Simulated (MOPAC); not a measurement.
**CH7ClOSi2 (SMILES C[Si](O)([SiH3])Cl): AM1**

We compute a geometry optimisation of CH7ClOSi2. 

The results are computed with MOPAC 23.2.5.

2 further runs of the same task are left out: 2 set aside as unsound or not needed.

### 1 The structure to begin with

CH7ClOSi2 has 12 atoms, charge 0, and is taken as a singlet. SMILES: `C[Si](O)([SiH3])Cl`. All atoms were displaced at random from a relaxed shape. The run starts from this shape.

Bond lengths: C1–Si2 1.870 Å, Si2–O3 1.627 Å, Si2–Si4 2.358 Å, Si2–Cl5 2.075 Å, C1–H6 1.108 Å, C1–H7 1.099 Å, C1–H8 1.074 Å, O3–H9 0.990 Å, Si4–H10 1.478 Å, Si4–H11 1.475 Å, Si4–H12 1.475 Å. Some angles: C1–Si2–O3 112.6°, C1–Si2–Si4 113.6°, C1–Si2–Cl5 106.8°, O3–Si2–Si4 105.5°, O3–Si2–Cl5 110.0°, Si4–Si2–Cl5 108.2°, Si2–C1–H6 110.5°, Si2–C1–H7 110.3°, Si2–C1–H8 111.3°, Si2–O3–H9 116.4°.

### 2 A geometry optimisation at AM1

run.mop reads:

```
AM1 GRADIENTS GNORM=0.01 CYCLES=300 DISP BONDS AUX(PRECISION=9) THREADS=1
CH7ClOSi2, AM1

C     -1.221794 1     1.178689 1    -0.349056 1
Si     0.438829 1     0.327760 1    -0.220936 1
O      1.035590 1    -0.100136 1    -1.673264 1
Si     0.386633 1    -1.656971 1     1.050293 1
Cl     1.724787 1     1.662660 1     0.711159 1
H     -1.597169 1     1.449156 1     0.657713 1
H     -1.125891 1     2.117599 1    -0.913036 1
H     -1.943618 1     0.551936 1    -0.837835 1
H      1.231600 1     0.638261 1    -2.303090 1
H     -0.511433 1    -2.646212 1     0.418215 1
H     -0.105651 1    -1.336900 1     2.402917 1
H      1.749954 1    -2.212802 1     1.143070 1
```

The run is started by

```
$ mopac run.mop
```

run.out:

```text
MOPAC v23.2.5
AM1 CALCULATION RESULTS
[...]
 *  GNORM      - EXIT WHEN GRADIENT NORM DROPS BELOW 0.010
[...]
           Empirical Formula: C H7 O Si2 Cl  =    12 atoms
      MOLECULAR POINT GROUP   :   C1
[...]
 CYCLE:     1 TIME:   0.000 TIME LEFT:  2.00D  GRAD.:   193.101 HEAT: -99.72591
[...]
 CYCLE:    68 TIME:   0.000 TIME LEFT:  2.00D  GRAD.:     0.033 HEAT: -111.8194
[...]
     SCF FIELD WAS ACHIEVED
[...]
                              SUM =       -111.81944 KCAL/MOL = FINAL HEAT OF FORMATION
          TOTAL ENERGY            =      -1088.20747 EV
          ELECTRONIC ENERGY       =      -3213.28954 EV
          CORE-CORE REPULSION     =       2125.08207 EV
          COSMO AREA              =        158.04 SQUARE ANGSTROMS
          COSMO VOLUME            =        158.91 CUBIC ANGSTROMS
          GRADIENT NORM           =          0.03321          =       0.00959 PER ATOM
          IONIZATION POTENTIAL    =         10.263347 EV
          HOMO LUMO ENERGIES (EV) =        -10.263 -1.417
          NO. OF FILLED LEVELS    =         16
          MOLECULAR WEIGHT        =        126.6897         POINT GROUP:  C1
[...]
                             CARTESIAN COORDINATES
   1    C       -1.178487992     1.138641721    -0.344724853
   2   Si        0.432492331     0.349726262    -0.205039193
   3    O        1.090250383     0.008529985    -1.811444237
   4   Si        0.348425198    -1.722123240     1.129669914
   5   Cl        1.756606880     1.685555534     0.704717495
   6    H       -1.616030710     1.423261341     0.641498146
   7    H       -1.114597951     2.074978297    -0.950621355
   8    H       -1.920860983     0.476103408    -0.851961554
   9    H        1.053023839     0.750045711    -2.405386927
  10    H       -0.559472913    -2.687385083     0.500377741
  11    H       -0.154398837    -1.371721596     2.462204603
  12    H        1.689275357    -2.306768259     1.242708168
[...]
              NET ATOMIC CHARGES AND DIPOLE CONTRIBUTIONS
  ATOM NO.   TYPE          CHARGE      No. of ELECS.   s-Pop       p-Pop
    1          C          -0.606724        4.6067     1.27418     3.33254
    2         Si           1.051096        2.9489     0.85008     2.09882
    3          O          -0.573907        6.5739     1.85819     4.71571
    4         Si           0.234412        3.7656     0.92036     2.84522
    5         Cl          -0.351189        7.3512     1.98085     5.37033
    6          H           0.112082        0.8879     0.88792
    7          H           0.106008        0.8940     0.89399
    8          H           0.109654        0.8903     0.89035
    9          H           0.225734        0.7743     0.77427
   10          H          -0.104588        1.1046     1.10459
   11          H          -0.107404        1.1074     1.10740
   12          H          -0.095173        1.0952     1.09517
 DIPOLE           X         Y         Z       TOTAL
 POINT-CHG.    -1.677    -0.359    -0.239     1.732
 HYBRID        -0.662     0.709    -0.359     1.034
 SUM           -2.339     0.349    -0.598     2.439
[...]
 * JOB ENDED NORMALLY *
[...]
```

Run time: 0.1 s. Hardware: 1 thread of Intel Xeon 6975P-C (Granite Rapids), shared host.

Steps, from the record of the run:

| step | energy from the first frame kept (eV) | largest force (eV/Å) |
| --- | --- | --- |
| 0 | 0.0000 | 5.8883 |
| 3 | -0.3875 | 2.4902 |
| 6 | -0.4951 | 0.5535 |
| 9 | -0.5080 | 0.2324 |
| 12 | -0.5159 | 0.0751 |
| 15 | -0.5193 | 0.0427 |
| 18 | -0.5205 | 0.0684 |
| 21 | -0.5220 | 0.0420 |
| 24 | -0.5229 | 0.0360 |
| 27 | -0.5235 | 0.0852 |
| 30 | -0.5240 | 0.0303 |
| 33 | -0.5241 | 0.0085 |
| 36 | -0.5242 | 0.0175 |
| 39 | -0.5243 | 0.0197 |
| 42 | -0.5244 | 0.0075 |
| 45 | -0.5244 | 0.0039 |
| 48 | -0.5244 | 0.0065 |
| 51 | -0.5244 | 0.0022 |
| 54 | -0.5244 | 0.0014 |
| 57 | -0.5244 | 0.0023 |
| 60 | -0.5244 | 0.0008 |
| 63 | -0.5244 | 0.0024 |
| 66 | -0.5244 | 0.0006 |
| 67 | -0.5244 | 0.0010 |

After the run. Bond lengths: C1–Si2 1.799 Å, Si2–O3 1.769 Å, Si2–Si4 2.466 Å, Si2–Cl5 2.089 Å, C1–H6 1.116 Å, C1–H7 1.117 Å, C1–H8 1.117 Å, O3–H9 0.951 Å, Si4–H10 1.467 Å, Si4–H11 1.467 Å, Si4–H12 1.467 Å. Some angles: C1–Si2–O3 110.3°, C1–Si2–Si4 112.3°, C1–Si2–Cl5 108.7°, O3–Si2–Si4 110.0°, O3–Si2–Cl5 106.4°, Si4–Si2–Cl5 108.9°, Si2–C1–H6 113.2°, Si2–C1–H7 111.0°, Si2–C1–H8 111.7°, Si2–O3–H9 113.7°.

### 3 Outcome

At AM1:

| quantity | value |
| --- | --- |
| total energy at the end | -39.99089 Eh |
| dipole moment | 2.44 D |
| HOMO energy | -10.26 eV |
| LUMO energy | -1.42 eV |
| HOMO–LUMO gap | 8.85 eV |
| heat of formation | -111.8 kcal/mol |

What this shows: At the final geometry: Bond lengths: C1–Si2 1.799 Å, Si2–O3 1.769 Å, Si2–Si4 2.466 Å, Si2–Cl5 2.089 Å, C1–H6 1.116 Å, C1–H7 1.117 Å, C1–H8 1.117 Å, O3–H9 0.951 Å, Si4–H10 1.467 Å, Si4–H11 1.467 Å, Si4–H12 1.467 Å. Some angles: C1–Si2–O3 110.3°, C1–Si2–Si4 112.3°, C1–Si2–Cl5 108.7°, O3–Si2–Si4 110.0°, O3–Si2–Cl5 106.4°, Si4–Si2–Cl5 108.9°, Si2–C1–H6 113.2°, Si2–C1–H7 111.0°, Si2–C1–H8 111.7°, Si2–O3–H9 113.7°. The optimisation took 67 steps and changed the energy by -0.524 eV.
